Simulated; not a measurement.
# Bi3PO3: a trial structure relaxed, part 3 of 4

Aim: relax a trial structure of Bi3PO3 and see where it ends.

DFT PBE, scalar-relativistic, plane waves, PAW. Earlier steps stand in the parts before.

### 6 Coarse relaxation (after the kick)

Contents of input.yaml:

```yaml
crystal:
  lattice:
    - [4.009396768, -3.7693223974, 0.0]
    - [4.009396768, 3.7693223974, 0.0]
    - [-0.3155569964, 0.0, 5.8460393319]
  atoms:
    - { symbol: Bi, position: [0.4687915732, 0.0078046291, 0.5831490801] }
    - { symbol: Bi, position: [0.0078046291, 0.4687915732, 0.5831490801] }
    - { symbol: Bi, position: [0.5191150636, 0.5191150636, 0.9854761389] }
    - { symbol: P, position: [0.5378487257, 0.5378487257, 0.4317085854] }
    - { symbol: O, position: [0.477607678, 0.8983399832, 0.9291986642] }
    - { symbol: O, position: [0.0833377991, 0.0833377991, 0.552158522] }
    - { symbol: O, position: [0.8983399832, 0.477607678, 0.9291986642] }
basis:
  ecutwfc: 420
kpoints:
  mp_grid: { grid: [4, 4, 4] }
hamiltonian:
  xc: pbe
scf:
  occupations: { method: gaussian, width: 0.1 }
  lower_state_search: "off"
output:
  forces: true
  stress: true
  eigenvalues: true
relax:
  adjacent_minimum: "off"
  f_tol: 0.04
  max_steps: 70
  cell: { stress_tol: 0.4 }
```

Command:

```console
$ dft run input.yaml --threads 1 --pin off --max-ram 2048MiB --backend cpu --events-out ev --progress --plain --runs-dir out
```

The log of the run:

```text
Warning: RAYON_NUM_THREADS=1 ignored (pool sized by the plan → 1); use --threads N
[... 10 set-up lines as earlier in the session ...]
Crystal: 7 atoms, lattice volume = 176.699 Å³
Basis set: ecut = 420 eV, 3431 PW (Γ), exchange–correlation on 80×80×80 points (8 copies of the dense FFT grid, shifted against one another)
Bands: 41, of which v1, the nominal top of the filled ones, is band 34 counted from 1 (33 counted from 0)
Symmetry: 2 space group operations
Space group: Cm (ITA 8), of the structure as read, at distance tolerance 5.6e-5 Å
k-points: 24 of 64 (time reversal used)
[... 10 set-up lines as earlier in the session ...]
SCF iter   1: F=—  HF=-39644.272214 eV  |F-HF|=—  |Δ(HF+E_count)|=         —  Δρ=3.13e-3  dr2=2.71e-2  ethr=1.77e-3  ⟨swp⟩=8.8  Hψ=4330  notcnv=0
preconditioner: auto → Resta (q_TF=auto, 2.327 Å⁻¹)  ε∞=2.8  [insulator: Δε(μ)=0.444 eV  Ē_g=16.952 eV  σ=0.100 eV  W_gap=1.00  n_scr=32 (ndim 8)  ℏωp=23.0 eV  f_vac=0.177  D(μ)=0.00/eV (n_scr^D=0)  ε∞_Penn≈2.8]
SCF iter   2: F=—  HF=-39644.267792 eV  |F-HF|=—  |Δ(HF+E_count)|=   4.42e-3  Δρ=1.49e-3  dr2=4.00e-3  ethr=3.98e-5  ⟨swp⟩=3.0  Hψ=2395  notcnv=0
SCF iter   3: F=—  HF=-39644.267588 eV  |F-HF|=—  |Δ(HF+E_count)|=   2.04e-4  Δρ=8.03e-4  dr2=1.52e-3  ethr=5.88e-6  ⟨swp⟩=2.0  Hψ=1289  notcnv=0
SCF iter   4: F=—  HF=-39644.267528 eV  |F-HF|=—  |Δ(HF+E_count)|=   6.00e-5  Δρ=5.12e-4  dr2=4.75e-4  ethr=2.23e-6  ⟨swp⟩=2.0  Hψ=1315  notcnv=0
SCF iter   5: F=—  HF=-39644.267493 eV  |F-HF|=—  |Δ(HF+E_count)|=   3.59e-5  Δρ=1.17e-4  dr2=3.09e-5  ethr=6.98e-7  ⟨swp⟩=2.0  Hψ=1295  notcnv=0
SCF iter   6: F=—  HF=-39644.267467 eV  |F-HF|=—  |Δ(HF+E_count)|=   2.60e-5  Δρ=9.91e-5  dr2=1.89e-5  ethr=4.55e-8  ⟨swp⟩=2.0  Hψ=1373  notcnv=0
SCF iter   7: F=—  HF=-39644.267469 eV  |F-HF|=—  |Δ(HF+E_count)|=   2.05e-6  Δρ=3.38e-5  dr2=2.17e-6  ethr=2.78e-8  ⟨swp⟩=2.0  Hψ=1271  notcnv=0
SCF iter   8: F=—  HF=-39644.267471 eV  |F-HF|=—  |Δ(HF+E_count)|=   1.94e-6  Δρ=7.91e-6  dr2=1.65e-7  ethr=3.19e-9  ⟨swp⟩=2.0  Hψ=1261  notcnv=0
SCF iter   9: F=-39644.267471 eV  HF=-39644.267471 eV  |F-HF|=1.85e-8  |Δ(HF+E_count)|=   3.17e-7  Δρ=2.00e-6  dr2=1.02e-8  ethr=1.47e-10  ⟨swp⟩=11.1  Hψ=4642  notcnv=0
SCF 1 converged in 9 iterations: F = -39644.267471 eV  dr2 = 1.02e-8
relax step   1: F+E_penalty+E_count = -39644.26747093 eV  Δ(F+E_penalty+E_count) = +0.000e0 eV  max|allowed force component| = 2.271e-1 eV/Å  Δτ_max = 0.0000 Å  P = +1.897 GPa  Ω = 176.699 Å³  (9 SCF iters, dr2 threshold 1.00e-7 eV, accepted)
Crystal: 7 atoms, lattice volume = 194.598 Å³
Basis set: ecut = 420 eV, 3807 PW (Γ), exchange–correlation on 80×80×80 points (8 copies of the dense FFT grid, shifted against one another)
[... 2 set-up lines as earlier in the session ...]
iter 1 solved again at ethr=1.67e-4 eV; its pass at ethr=3.10e-3 eV (dr2=1.14e-1 eV) is discarded
SCF iter   1: F=—  HF=-39644.321611 eV  |F-HF|=—  |Δ(HF+E_count)|=         —  Δρ=7.13e-3  dr2=1.12e-1  ethr=1.67e-4  ⟨swp⟩=1.6  Hψ=6216  notcnv=0
preconditioner: auto → Resta (q_TF=auto, 2.290 Å⁻¹)  ε∞=2.7  [insulator: Δε(μ)=0.613 eV  Ē_g=16.792 eV  σ=0.100 eV  W_gap=1.00  n_scr=32 (ndim 8)  ℏωp=22.0 eV  f_vac=0.218  D(μ)=0.00/eV (n_scr^D=0)  ε∞_Penn≈2.7]
SCF iter   2: F=—  HF=-39644.306040 eV  |F-HF|=—  |Δ(HF+E_count)|=   1.56e-2  Δρ=4.16e-3  dr2=2.89e-2  ethr=1.65e-4  ⟨swp⟩=2.2  Hψ=1436  notcnv=0
SCF iter   3: F=—  HF=-39644.304497 eV  |F-HF|=—  |Δ(HF+E_count)|=   1.54e-3  Δρ=2.58e-3  dr2=1.22e-2  ethr=4.24e-5  ⟨swp⟩=2.0  Hψ=1516  notcnv=0  defer=2
SCF iter   4: F=—  HF=-39644.303941 eV  |F-HF|=—  |Δ(HF+E_count)|=   5.57e-4  Δρ=6.43e-4  dr2=9.97e-4  ethr=1.79e-5  ⟨swp⟩=2.0  Hψ=1299  notcnv=0  defer=3
SCF iter   5: F=—  HF=-39644.304315 eV  |F-HF|=—  |Δ(HF+E_count)|=   3.74e-4  Δρ=3.45e-4  dr2=2.61e-4  ethr=1.47e-6  ⟨swp⟩=2.1  Hψ=1378  notcnv=0  defer=3
SCF iter   6: F=—  HF=-39644.304351 eV  |F-HF|=—  |Δ(HF+E_count)|=   3.60e-5  Δρ=2.29e-4  dr2=1.12e-4  ethr=3.84e-7  ⟨swp⟩=2.1  Hψ=1323  notcnv=0  defer=2
SCF iter   7: F=—  HF=-39644.304355 eV  |F-HF|=—  |Δ(HF+E_count)|=   3.72e-6  Δρ=5.91e-5  dr2=8.00e-6  ethr=1.64e-7  ⟨swp⟩=2.0  Hψ=1211  notcnv=0  defer=2
SCF iter   8: F=—  HF=-39644.304363 eV  |F-HF|=—  |Δ(HF+E_count)|=   8.13e-6  Δρ=1.57e-5  dr2=7.65e-7  ethr=1.18e-8  ⟨swp⟩=2.0  Hψ=1300  notcnv=0  defer=2
SCF iter   9: F=-39644.304364 eV  HF=-39644.304364 eV  |F-HF|=3.26e-8  |Δ(HF+E_count)|=   8.06e-7  Δρ=3.10e-6  dr2=3.45e-8  ethr=1.03e-9  ⟨swp⟩=10.8  Hψ=4543  notcnv=0
SCF 2 converged in 9 iterations: F = -39644.304364 eV  dr2 = 3.45e-8
relax step   2: F+E_penalty+E_count = -39644.30436379 eV  Δ(F+E_penalty+E_count) = -3.689e-2 eV  max|allowed force component| = 3.453e-1 eV/Å  Δτ_max = 0.0779 Å  P = -1.010 GPa  Ω = 194.598 Å³  energy of the carried Pulay correction = -2.538e-2 eV  (9 SCF iters, dr2 threshold 7.00e-7 eV, accepted)
Crystal: 7 atoms, lattice volume = 191.213 Å³
Basis set: ecut = 420 eV, 3753 PW (Γ), exchange–correlation on 80×80×80 points (8 copies of the dense FFT grid, shifted against one another)
iter 1 solved again at ethr=2.79e-5 eV; its pass at ethr=3.10e-3 eV (dr2=1.90e-2 eV) is discarded
SCF iter   1: F=—  HF=-39644.341838 eV  |F-HF|=—  |Δ(HF+E_count)|=         —  Δρ=3.84e-3  dr2=1.92e-2  ethr=2.79e-5  ⟨swp⟩=2.0  Hψ=5360  notcnv=0
preconditioner: auto → Resta (q_TF=auto, 2.296 Å⁻¹)  ε∞=2.7  [insulator: Δε(μ)=0.669 eV  Ē_g=16.786 eV  σ=0.100 eV  W_gap=1.00  n_scr=32 (ndim 8)  ℏωp=22.1 eV  f_vac=0.200  D(μ)=0.00/eV (n_scr^D=0)  ε∞_Penn≈2.7]
SCF iter   2: F=—  HF=-39644.338802 eV  |F-HF|=—  |Δ(HF+E_count)|=   3.04e-3  Δρ=2.12e-3  dr2=5.72e-3  ethr=2.79e-5  ⟨swp⟩=2.0  Hψ=1251  notcnv=0
SCF iter   3: F=—  HF=-39644.338626 eV  |F-HF|=—  |Δ(HF+E_count)|=   1.76e-4  Δρ=1.36e-3  dr2=3.55e-3  ethr=8.41e-6  ⟨swp⟩=2.0  Hψ=1427  notcnv=0
SCF iter   4: F=—  HF=-39644.338162 eV  |F-HF|=—  |Δ(HF+E_count)|=   4.63e-4  Δρ=2.56e-4  dr2=1.30e-4  ethr=5.22e-6  ⟨swp⟩=2.0  Hψ=1238  notcnv=0
SCF iter   5: F=—  HF=-39644.338186 eV  |F-HF|=—  |Δ(HF+E_count)|=   2.39e-5  Δρ=1.60e-4  dr2=4.69e-5  ethr=1.91e-7  ⟨swp⟩=2.1  Hψ=1429  notcnv=0
SCF iter   6: F=—  HF=-39644.338186 eV  |F-HF|=—  |Δ(HF+E_count)|=   4.76e-7  Δρ=6.79e-5  dr2=9.65e-6  ethr=6.90e-8  ⟨swp⟩=2.0  Hψ=1419  notcnv=0
SCF iter   7: F=—  HF=-39644.338187 eV  |F-HF|=—  |Δ(HF+E_count)|=   1.66e-6  Δρ=1.91e-5  dr2=9.31e-7  ethr=1.42e-8  ⟨swp⟩=2.0  Hψ=1274  notcnv=0
SCF iter   8: F=-39644.338189 eV  HF=-39644.338188 eV  |F-HF|=1.02e-7  |Δ(HF+E_count)|=   9.99e-7  Δρ=5.08e-6  dr2=8.29e-8  ethr=1.03e-9  ⟨swp⟩=7.8  Hψ=4319  notcnv=0
SCF 3 converged in 8 iterations: F = -39644.338189 eV  dr2 = 8.29e-8
relax step   3: F+E_penalty+E_count = -39644.33818852 eV  Δ(F+E_penalty+E_count) = -3.382e-2 eV  max|allowed force component| = 1.495e-1 eV/Å  Δτ_max = 0.0743 Å  P = -0.523 GPa  Ω = 191.213 Å³  energy of the carried Pulay correction = -2.077e-2 eV  (8 SCF iters, dr2 threshold 7.00e-7 eV, accepted)
Crystal: 7 atoms, lattice volume = 189.641 Å³
Basis set: ecut = 420 eV, 3703 PW (Γ), exchange–correlation on 80×80×80 points (8 copies of the dense FFT grid, shifted against one another)
iter 1 solved again at ethr=2.98e-6 eV; its pass at ethr=3.10e-3 eV (dr2=2.03e-3 eV) is discarded
SCF iter   1: F=—  HF=-39644.347229 eV  |F-HF|=—  |Δ(HF+E_count)|=         —  Δρ=1.17e-3  dr2=1.95e-3  ethr=2.98e-6  ⟨swp⟩=2.5  Hψ=5142  notcnv=0
preconditioner: auto → Resta (q_TF=auto, 2.300 Å⁻¹)  ε∞=2.7  [insulator: Δε(μ)=0.667 eV  Ē_g=16.820 eV  σ=0.100 eV  W_gap=1.00  n_scr=32 (ndim 8)  ℏωp=22.2 eV  f_vac=0.200  D(μ)=0.00/eV (n_scr^D=0)  ε∞_Penn≈2.7]
SCF iter   2: F=—  HF=-39644.346931 eV  |F-HF|=—  |Δ(HF+E_count)|=   2.98e-4  Δρ=6.97e-4  dr2=6.42e-4  ethr=2.87e-6  ⟨swp⟩=2.0  Hψ=1256  notcnv=0
SCF iter   3: F=—  HF=-39644.346871 eV  |F-HF|=—  |Δ(HF+E_count)|=   6.00e-5  Δρ=4.36e-4  dr2=3.52e-4  ethr=9.45e-7  ⟨swp⟩=2.0  Hψ=1439  notcnv=0
SCF iter   4: F=—  HF=-39644.346822 eV  |F-HF|=—  |Δ(HF+E_count)|=   4.91e-5  Δρ=1.01e-4  dr2=1.98e-5  ethr=5.17e-7  ⟨swp⟩=2.0  Hψ=1257  notcnv=0
SCF iter   5: F=—  HF=-39644.346824 eV  |F-HF|=—  |Δ(HF+E_count)|=   2.37e-6  Δρ=7.01e-5  dr2=1.05e-5  ethr=2.91e-8  ⟨swp⟩=2.0  Hψ=1415  notcnv=0
SCF iter   6: F=—  HF=-39644.346823 eV  |F-HF|=—  |Δ(HF+E_count)|=   9.00e-7  Δρ=2.07e-5  dr2=7.34e-7  ethr=1.54e-8  ⟨swp⟩=2.0  Hψ=1332  notcnv=0
SCF iter   7: F=-39644.346824 eV  HF=-39644.346824 eV  |F-HF|=4.06e-8  |Δ(HF+E_count)|=   4.74e-7  Δρ=5.70e-6  dr2=9.46e-8  ethr=1.03e-9  ⟨swp⟩=7.2  Hψ=4174  notcnv=0
SCF 4 converged in 7 iterations: F = -39644.346824 eV  dr2 = 9.46e-8
relax step   4: F+E_penalty+E_count = -39644.34682358 eV  Δ(F+E_penalty+E_count) = -8.635e-3 eV  max|allowed force component| = 5.022e-2 eV/Å  Δτ_max = 0.0178 Å  P = -0.129 GPa  Ω = 189.641 Å³  energy of the carried Pulay correction = -1.860e-2 eV  (7 SCF iters, dr2 threshold 7.00e-7 eV, accepted)
Crystal: 7 atoms, lattice volume = 189.179 Å³
Basis set: ecut = 420 eV, 3723 PW (Γ), exchange–correlation on 80×80×80 points (8 copies of the dense FFT grid, shifted against one another)
iter 1 solved again at ethr=1.07e-5 eV; its pass at ethr=3.10e-3 eV (dr2=7.29e-3 eV) is discarded
SCF iter   1: F=—  HF=-39644.349952 eV  |F-HF|=—  |Δ(HF+E_count)|=         —  Δρ=3.08e-3  dr2=7.30e-3  ethr=1.07e-5  ⟨swp⟩=2.0  Hψ=4931  notcnv=0
preconditioner: auto → Resta (q_TF=auto, 2.301 Å⁻¹)  ε∞=2.7  [insulator: Δε(μ)=0.703 eV  Ē_g=16.830 eV  σ=0.100 eV  W_gap=1.00  n_scr=32 (ndim 8)  ℏωp=22.3 eV  f_vac=0.200  D(μ)=0.00/eV (n_scr^D=0)  ε∞_Penn≈2.7]
SCF iter   2: F=—  HF=-39644.348591 eV  |F-HF|=—  |Δ(HF+E_count)|=   1.36e-3  Δρ=1.36e-3  dr2=1.12e-3  ethr=1.07e-5  ⟨swp⟩=2.9  Hψ=1790  notcnv=0
SCF iter   3: F=—  HF=-39644.348653 eV  |F-HF|=—  |Δ(HF+E_count)|=   6.19e-5  Δρ=5.42e-4  dr2=4.96e-4  ethr=1.65e-6  ⟨swp⟩=2.0  Hψ=1428  notcnv=0
SCF iter   4: F=—  HF=-39644.348608 eV  |F-HF|=—  |Δ(HF+E_count)|=   4.44e-5  Δρ=2.45e-4  dr2=1.12e-4  ethr=7.29e-7  ⟨swp⟩=2.0  Hψ=1373  notcnv=0
SCF iter   5: F=—  HF=-39644.348626 eV  |F-HF|=—  |Δ(HF+E_count)|=   1.83e-5  Δρ=6.50e-5  dr2=1.16e-5  ethr=1.64e-7  ⟨swp⟩=2.0  Hψ=1248  notcnv=0
SCF iter   6: F=—  HF=-39644.348629 eV  |F-HF|=—  |Δ(HF+E_count)|=   2.03e-6  Δρ=4.18e-5  dr2=3.73e-6  ethr=1.71e-8  ⟨swp⟩=2.0  Hψ=1336  notcnv=0
SCF iter   7: F=—  HF=-39644.348629 eV  |F-HF|=—  |Δ(HF+E_count)|=   3.51e-7  Δρ=1.64e-5  dr2=4.84e-7  ethr=5.49e-9  ⟨swp⟩=2.0  Hψ=1328  notcnv=0
SCF iter   8: F=-39644.348629 eV  HF=-39644.348629 eV  |F-HF|=7.23e-8  |Δ(HF+E_count)|=   4.43e-7  Δρ=4.40e-6  dr2=4.76e-8  ethr=2.32e-10  ⟨swp⟩=7.6  Hψ=4495  notcnv=0
SCF 5 converged in 8 iterations: F = -39644.348629 eV  dr2 = 4.76e-8
relax step   5: F+E_penalty+E_count = -39644.34862937 eV  Δ(F+E_penalty+E_count) = -1.806e-3 eV  max|allowed force component| = 2.701e-2 eV/Å  Δτ_max = 0.0393 Å  P = -0.030 GPa  Ω = 189.179 Å³  energy of the carried Pulay correction = -1.796e-2 eV  (8 SCF iters, dr2 threshold 1.58e-7 eV, accepted)
Basis set: ecut = 420 eV, 3723 PW (Γ), exchange–correlation on 80×80×90 points (8 copies of the dense FFT grid, shifted against one another)
[... 1 set-up line as earlier in the session ...]
iter 1 solved again at ethr=5.20e-7 eV; its pass at ethr=3.10e-3 eV (dr2=3.53e-4 eV) is discarded
SCF iter   1: F=—  HF=-39644.367721 eV  |F-HF|=—  |Δ(HF+E_count)|=         —  Δρ=6.73e-4  dr2=9.75e-5  ethr=5.20e-7  ⟨swp⟩=4.7  Hψ=7629  notcnv=0
preconditioner: auto → Resta (q_TF=auto, 2.301 Å⁻¹)  ε∞=2.8  [insulator: Δε(μ)=0.705 eV  Ē_g=16.828 eV  σ=0.100 eV  W_gap=1.00  n_scr=32 (ndim 8)  ℏωp=22.3 eV  f_vac=0.201  D(μ)=0.00/eV (n_scr^D=0)  ε∞_Penn≈2.8]
SCF iter   2: F=—  HF=-39644.375355 eV  |F-HF|=—  |Δ(HF+E_count)|=   7.63e-3  Δρ=3.33e-4  dr2=4.53e-5  ethr=1.43e-7  ⟨swp⟩=3.0  Hψ=1517  notcnv=0
SCF iter   3: F=—  HF=-39644.378067 eV  |F-HF|=—  |Δ(HF+E_count)|=   2.71e-3  Δρ=1.73e-4  dr2=1.13e-5  ethr=6.66e-8  ⟨swp⟩=2.6  Hψ=1384  notcnv=0
SCF iter   4: F=—  HF=-39644.379054 eV  |F-HF|=—  |Δ(HF+E_count)|=   9.87e-4  Δρ=1.79e-5  dr2=2.84e-7  ethr=1.67e-8  ⟨swp⟩=2.2  Hψ=1445  notcnv=0
SCF iter   5: F=—  HF=-39644.378971 eV  |F-HF|=—  |Δ(HF+E_count)|=   8.28e-5  Δρ=9.02e-6  dr2=1.80e-7  ethr=4.17e-10  ⟨swp⟩=2.0  Hψ=1401  notcnv=0
SCF iter   6: F=—  HF=-39644.378971 eV  |F-HF|=—  |Δ(HF+E_count)|=   6.20e-8  Δρ=4.05e-6  dr2=4.82e-8  ethr=2.65e-10  ⟨swp⟩=2.0  Hψ=1281  notcnv=0
SCF iter   7: F=—  HF=-39644.378971 eV  |F-HF|=—  |Δ(HF+E_count)|=   1.32e-8  Δρ=1.23e-6  dr2=7.10e-9  ethr=7.09e-11  ⟨swp⟩=2.0  Hψ=1233  notcnv=0
SCF iter   8: F=-39644.378971 eV  HF=-39644.378971 eV  |F-HF|=3.64e-11  |Δ(HF+E_count)|=   1.50e-8  Δρ=6.32e-7  dr2=7.99e-10  ethr=6.59e-12  ⟨swp⟩=6.8  Hψ=4021  notcnv=0
SCF 6 converged in 8 iterations: F = -39644.378971 eV  dr2 = 7.99e-10
relax step   6: F+E_penalty+E_count = -39644.37897116 eV  Δ(F+E_penalty+E_count) = -3.034e-2 eV  max|allowed force component| = 2.771e-2 eV/Å  Δτ_max = 0.0000 Å  P = +0.198 GPa  Ω = 189.179 Å³  stress off target by 3.34e-1 GPa  SCF on the basis re-selected at this cell (its energy is not comparable with the rows above)  (8 SCF iters)
basis re-selected at this cell: Δ(F+E_penalty+E_count) = -3.034e-2 eV, ΔP = +0.228 GPa vs the last step (what re-selecting the basis moved, of the pressure what is left beyond the Pulay correction that the steps carried, after the strain that the cell walked since its last selection, with what the two solves' SCF thresholds leave and, on support functions, any second-order correction that the steps lacked; it is no measure of the basis error at this ecutwfc). The dense FFT grid was sized anew with the basis: this SCF ran on 40×40×45 points, the steps before it on 40×40×40, so part of this shift can come from that change (see relax.cell in the input reference). This SCF's stress stands 3.34e-1 GPa from its target on what of the cell is left free (relax.cell.stress_tol is 4.00e-1 GPa) and its largest allowed force component is 2.77e-2 eV/Å (relax.f_tol is 4.00e-2 eV/Å): within both
SCF converged after 8 iterations
Free energy (F): -39644.378971 eV
Harris-Foulkes:  -39644.378971 eV  (|F-HF|=3.64e-11)
Internal energy: -39644.378971 eV  (E = F + TS)
E sigma→0 (E₀):  -39644.378971 eV
Fermi energy:    5.976130 eV
--- Per-component energies (eV) ---
  E_band       = -564.658761
  E_kinetic    = 1492.652292
  E_local      = -7523.827723  (includes V_loc(G=0)·N_el)
  E_nonlocal   = 1867.234003
  E_hartree    = 2673.075469
  E_xc         = -733.575800
  E_vxc        = -771.263096  (∫ρ·V_xc dr)
  E_paw        = -33034.360610  (= ΣΔE_a)
  E_vpaw       = -975.610916  (= ΣTr[D̂ρ^β])
  E_aug_tail   = 0.005563  (compensation charges beyond the density's cutoff)
  E_ewald      = -4385.582164
  E_smearing   = -0.000000  (= −TS)
  E_closure    = 0.000000  (closes the sum)
  Σ components = -39644.378971   (vs F -39644.378971, Δ=0.00e0)
--- Forces (eV/Å), atoms counted from 1 ---
  atom   1  Bi    -0.01374666     0.00217984    -0.00477615
  atom   2  Bi    -0.01374666    -0.00217984    -0.00477615
  atom   3  Bi    -0.00292037    -0.00000000    -0.00287090
  atom   4  P     -0.00242224    -0.00000000    -0.00333837
  atom   5  O      0.00256356    -0.00892306    -0.00513821
  atom   6  O      0.02770916    -0.00000000     0.02604197
  atom   7  O      0.00256356     0.00892306    -0.00513821
  max |Σ_I F_I| component: 3.99e-6 eV/Å
--- Stress (GPa, compression-positive) ---
        0.322845      -0.000000      -0.026237
       -0.000000      -0.002378       0.000000
       -0.026237       0.000000       0.273605
  P = ⅓ Tr σ = 0.1980 GPa (1.980 kbar)
--- Band table (eV; the first three rows and the last of 24) ---
  k-point 0: bands = ["-17.6830", "-17.6757", "-17.5575", "-17.4327", "-17.4219", "-17.4141", "-17.4091", "-17.3987", "-17.3849", "-17.3575", "-17.3514", "-17.3346", "-17.3238", "-17.3203", "-17.2986", "-12.7055", "-11.7872", "-11.7208", "-5.6906", "-4.8507", "-4.6602", "-1.8059", "0.5524", "0.6374", "1.5138", "1.8685", "2.0620", "2.2606", "3.0033", "3.1348", "3.3587", "3.5036", "3.7090", "4.1442", "7.9188", "8.4824", "8.5668", "9.0044", "9.6728", "9.9573", "9.9976"]
  k-point 1: bands = ["-17.6831", "-17.6745", "-17.5532", "-17.4337", "-17.4205", "-17.4163", "-17.4100", "-17.3973", "-17.3838", "-17.3576", "-17.3515", "-17.3370", "-17.3258", "-17.3203", "-17.2984", "-12.6915", "-11.7974", "-11.7197", "-5.9039", "-4.6918", "-4.5506", "-2.1296", "0.6548", "0.8770", "1.5889", "1.8524", "2.1595", "2.3345", "3.0757", "3.2421", "3.2718", "3.5171", "3.7309", "4.2384", "7.4876", "8.3315", "8.3839", "8.9209", "8.9983", "9.7011", "10.6058"]
  k-point 2: bands = ["-17.6832", "-17.6733", "-17.5488", "-17.4352", "-17.4191", "-17.4182", "-17.4109", "-17.3957", "-17.3825", "-17.3578", "-17.3518", "-17.3396", "-17.3279", "-17.3203", "-17.2982", "-12.6772", "-11.8080", "-11.7186", "-6.0552", "-4.7229", "-4.2804", "-2.4471", "0.7704", "1.0784", "1.6078", "1.8471", "2.3320", "2.3565", "3.0682", "3.2499", "3.3547", "3.4753", "3.7651", "4.5768", "6.9008", "8.0946", "8.4323", "8.4677", "8.6616", "9.2380", "10.6602"]
  k-point 23: bands = ["-17.6758", "-17.6669", "-17.5242", "-17.4415", "-17.4299", "-17.4171", "-17.4162", "-17.3821", "-17.3687", "-17.3623", "-17.3577", "-17.3447", "-17.3371", "-17.3266", "-17.2983", "-12.5865", "-11.8162", "-11.7847", "-5.8841", "-5.0655", "-4.1930", "-3.8295", "1.3764", "1.4997", "2.1783", "2.2703", "2.7037", "2.9693", "2.9964", "3.4751", "3.7596", "4.1547", "4.4526", "4.9719", "6.3290", "6.7790", "7.4242", "7.9853", "8.0803", "8.8192", "10.4628"]
--- Relaxed structure (5 steps of the walk, 5 accepted, 1 SCFs on fresh bases) ---
  F+E_penalty+E_count = -39644.37897116 eV   max|allowed force component| = 2.771e-2 eV/Å   (the final SCF, on the basis selected at the relaxed cell)
  cell:  # Å, volume = 189.1792 Å³
    - [4.181480139140308, -3.7216112450300747, -0.021593888829458625]
    - [4.181480139140308, 3.7216112450300747, -0.021593888829458625]
    - [-0.36058642242090533, 0.0, 6.080165119566928]
  atoms:
    - { symbol: Bi, position: [0.47150406678707457, 0.0024144879565665203, 0.5922488442710875] }
    - { symbol: Bi, position: [0.0024144879565665203, 0.47150406678707457, 0.5922488442710875] }
    - { symbol: Bi, position: [0.5244033463459502, 0.5244033463459502, 0.988427570115877] }
    - { symbol: P, position: [0.5380975890123849, 0.5380975890123849, 0.4276477671808677] }
    - { symbol: O, position: [0.47253966780093454, 0.8949515183359433, 0.9223762670459416] }
    - { symbol: O, position: [0.0889347756611451, 0.0889347756611451, 0.5487131749691958] }
    - { symbol: O, position: [0.8949515183359433, 0.47253966780093454, 0.9223762670459416] }
```

It took 3.4 min on 1 thread of Arm Neoverse N1, shared host; peak memory 0.46 GiB.

Relaxation path:

```csv
step,energy from step 1 (eV/cell),largest force component (eV/Å),pressure (GPa),volume (Å³)
1,0.0000,0.2271,1.90,176.70
2,-0.0369,0.3453,-1.01,194.60
3,-0.0707,0.1495,-0.52,191.21
4,-0.0794,0.0502,-0.13,189.64
5,-0.0812,0.0270,-0.03,189.18
6,-0.1115,0.0277,0.20,189.18
```

Step 1 is the start. Step 6 repeats the geometry before it on a plane-wave basis chosen anew for that cell, so its energy need not be comparable with the rows above.

Lengths and angles in the start's conventional setting:

|  | before | after | change |
| --- | --- | --- | --- |
| a (Å) | 8.019 | 8.363 | +4.3 % |
| b (Å) | 7.539 | 7.443 | -1.3 % |
| c (Å) | 5.855 | 6.091 | +4.0 % |
| β (°) | 93.09 | 93.69 | +0.6 % |
| volume (Å³/atom) | 25.24 | 27.03 | +7.1 % |
| shortest distance (Å) | 2.123 | 2.116 | -0.3 % |
| space group (0.01 Å) | Cm | Cm | same |

The run keeps the 2 symmetry operations of the start, so it could not have lowered the symmetry.

(Part 3 of 4 ends here.)
